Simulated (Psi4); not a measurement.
**SiHI3 (SMILES I[SiH](I)I) at wB97X-V/def2-SVP (core potential)**

What is the vertical ionisation energy of SiHI3 at wB97X-V/def2-SVP (core potential)? 

Program for the calculation: Psi4 1.11.

### 1 The molecule

The species is SiHI3 (5 atoms), meant as a singlet with charge 0. As SMILES, `I[SiH](I)I`. The coordinates come from a PBE0-D4/def2-TZVP relaxation.

Bond lengths: I1–Si2 2.426 Å, Si2–I3 2.426 Å, Si2–I4 2.426 Å, Si2–H5 1.476 Å. Angles: I1–Si2–I3 110.6°, I1–Si2–I4 110.6°, I3–Si2–I4 110.6°, I1–Si2–H5 108.3°, I3–Si2–H5 108.3°, I4–Si2–H5 108.3°.

### 2 The energy at wB97X-V/def2-SVP (core potential)

hi3si.xyz reads:

```xyz
5
HI3Si
I     -1.426940    -0.066360     1.904060
Si     0.055860     0.151940    -0.003930
I      1.948980    -1.350390     0.209480
I     -1.142650    -0.272080    -2.070450
H      0.564740     1.536890    -0.039160
```

hi3si.py reads:

```python
import psi4

psi4.set_memory(2200000000)
psi4.set_num_threads(1)
psi4.set_output_file('output.dat', False)

with open('hi3si.xyz') as f:
    atoms = ''.join(f.readlines()[2:])
m = psi4.geometry('0 1\n' + atoms + 'symmetry c1\nno_reorient\nno_com')

psi4.set_options({
    'puream': True,
    'e_convergence': 1e-09,
    'd_convergence': 1e-08,
    'scf_type': 'pk',
    'dft_radial_points': 99,
    'dft_spherical_points': 590,
})

e, wfn = psi4.energy('wb97x-v/def2-SVP', return_wfn=True)
print(f'total energy {e:.8f} hartree = {e * 27.211386:.5f} eV')
```

Run with:

```bash
$ python hi3si.py
```

output.dat:

```text
[...]
    !!!  WARNING: ECP capability is in beta. Please check occupations closely.  !!!
[...]
  Running in c1 symmetry.
[...]
  Nuclear repulsion =  495.073381240465721
[...]
  Multiplicity = 1
[...]
  Nalpha       = 45
  Nbeta        = 45
[...]
    Number of basis functions: 101
[...]
   @RKS iter   1: -1182.86816215405406   -9.08424e+00   6.43887e-03 ADIIS/DIIS
[...]
   @RKS iter  12: -1183.13206365937594   -2.27374e-12   3.21201e-09 DIIS
[...]
    Orbital Energies [Eh]
    ---------------------
    Doubly Occupied:
       1A    -66.235552     2A     -6.960045     3A     -6.960038
       4A     -6.960032     5A     -5.491833     6A     -4.992345
       7A     -4.992339     8A     -4.992333     9A     -4.979944
      10A     -4.979937    11A     -4.979931    12A     -4.979854
      13A     -4.979846    14A     -4.979841    15A     -3.846260
      16A     -3.846259    17A     -3.843027    18A     -2.045885
      19A     -2.045876    20A     -2.045869    21A     -2.041809
      22A     -2.041801    23A     -2.041794    24A     -2.041723
      25A     -2.041716    26A     -2.041706    27A     -2.031197
      28A     -2.031195    29A     -2.031187    30A     -2.031185
      31A     -2.031178    32A     -2.031175    33A     -0.876104
      34A     -0.834861    35A     -0.834853    36A     -0.644914
[...]
  @RKS Final Energy: -1183.13206365937594
   => Energetics <=
    Nuclear Repulsion Energy =            495.0733812404657215
    One-Electron Energy =               -2943.1970543799225197
    Two-Electron Energy =                1326.9667100105143618
    DFT Exchange-Correlation Energy =     -62.3170447431872319
    Empirical Dispersion Energy =           0.0000000000000000
    VV10 Nonlocal Energy =                  0.3419442127537378
    Total Energy =                      -1183.1320636593759446
[...]
 Multipole Moments:
 ------------------------------------------------------------------------------------
     Multipole            Electronic (a.u.)      Nuclear  (a.u.)        Total (a.u.)
 ------------------------------------------------------------------------------------
 L = 1.  Multiply by 2.5417464519 to convert [e a0] to [Debye]
 Dipole X            :         26.8466203          -26.7745279            0.0720924
 Dipole Y            :         73.0572161          -72.8616033            0.1956128
 Dipole Z            :         -1.8628299            1.8577331           -0.0050969
 Magnitude           :                                                    0.2085369
[...]
```

Standard output:

```text
total energy -1183.13206366 hartree = -32194.66327 eV
```

It took 38 s on 1 thread of Intel Xeon 6975P-C (Granite Rapids), shared host; peak memory 1.1 GiB.

### 3 The doublet cation

hi3si.dat reads:

```
memory 2200 MB

molecule molecule1 {
  1 2
  I     -2.69652580    -0.12540223     3.59815192
  Si     0.10556010     0.28712499    -0.00742662
  I      3.68303842    -2.55186726     0.39585983
  I     -2.15929556    -0.51415668    -3.91258345
  H      1.06720393     2.90430118    -0.07400168
  units au
  symmetry c1
  no_reorient
  no_com
}

set {
  basis                def2-SVP
  reference            uks
  puream               true
  e_convergence        1e-09
  d_convergence        1e-08
  scf_type             pk
  dft_radial_points    99
  dft_spherical_points 590
  maxiter              100
}

energy('wb97x-v')
```

Run with:

```bash
$ psi4 hi3si.dat hi3si.out -n 1
```

hi3si.out:

```text
[...]
    !!!  WARNING: ECP capability is in beta. Please check occupations closely.  !!!
[...]
  Running in c1 symmetry.
[...]
  Nuclear repulsion =  495.073381706826240
[...]
  Multiplicity = 2
[...]
  Nalpha       = 45
  Nbeta        = 44
[...]
    Number of basis functions: 101
[...]
   @UKS iter   1: -1182.59688280994169   -8.80682e+00   5.31578e-03 ADIIS/DIIS
[...]
   @UKS iter  33: -1182.76788997576432   -1.95996e-10   7.66697e-09 DIIS
[...]
   @S^2 Observed:                7.596207114E-01
[...]
    Orbital Energies [Eh]
    ---------------------
    Alpha Occupied:
       1A    -66.409090     2A     -7.159628     3A     -7.159555
       4A     -7.159443     5A     -5.666059     6A     -5.189086
       7A     -5.189019     8A     -5.188916     9A     -5.185652
      10A     -5.185567    11A     -5.185442    12A     -5.176025
      13A     -5.175957    14A     -5.175850    15A     -4.020582
      16A     -4.020579    17A     -4.016734    18A     -2.244875
      19A     -2.244801    20A     -2.244688    21A     -2.244083
      22A     -2.244006    23A     -2.243890    24A     -2.236330
      25A     -2.236265    26A     -2.236163    27A     -2.233041
      28A     -2.232962    29A     -2.232843    30A     -2.231347
      31A     -2.231275    32A     -2.231163    33A     -1.068313
      34A     -1.030655    35A     -1.030555    36A     -0.822622
[...]
  @UKS Final Energy: -1182.76788997576432
   => Energetics <=
    Nuclear Repulsion Energy =            495.0733817068262397
    One-Electron Energy =               -2925.9256555606370966
    Two-Electron Energy =                1309.9154154052612284
    DFT Exchange-Correlation Energy =     -62.1710874567532557
    Empirical Dispersion Energy =           0.0000000000000000
    VV10 Nonlocal Energy =                  0.3400559295385024
    Total Energy =                      -1182.7678899757643194
[...]
 Multipole Moments:
 ------------------------------------------------------------------------------------
     Multipole            Electronic (a.u.)      Nuclear  (a.u.)        Total (a.u.)
 ------------------------------------------------------------------------------------
 L = 1.  Multiply by 2.5417464519 to convert [e a0] to [Debye]
 Dipole X            :         26.5087750          -26.7745282           -0.2657532
 Dipole Y            :         72.1382423          -72.8616032           -0.7233609
 Dipole Z            :         -1.8368371            1.8577331            0.0208961
 Magnitude           :                                                    0.7709166
[...]
```

Run time: 1.8 min. Hardware: 1 thread of Intel Xeon 6975P-C (Granite Rapids), shared host; peak memory 1.1 GiB.

### 4 Summary of results

Level: wB97X-V/def2-SVP (core potential).

| quantity | value |
| --- | --- |
| singlet SiHI3: total energy | -1183.13206 Eh |
| singlet SiHI3: dipole moment | 0.53 D |
| singlet SiHI3: HOMO energy | -9.82 eV |
| singlet SiHI3: LUMO energy | 0.03 eV |
| singlet SiHI3: HOMO–LUMO gap | 9.85 eV |
| doublet cation: total energy | -1182.76789 Eh |
| doublet cation: HOMO energy (highest over α and β) | -14.42 eV |
| doublet cation: LUMO energy (lowest over α and β) | -9.99 eV |
| doublet cation: ⟨S²⟩ | 0.760 |
| vertical ionisation energy (to the doublet cation) | 9.910 eV |

**Reading.** The vertical ionisation energy comes to 9.91 eV (229 kcal/mol). The negative HOMO energy of the first species, 9.82 eV, lies 0.09 eV below that difference.
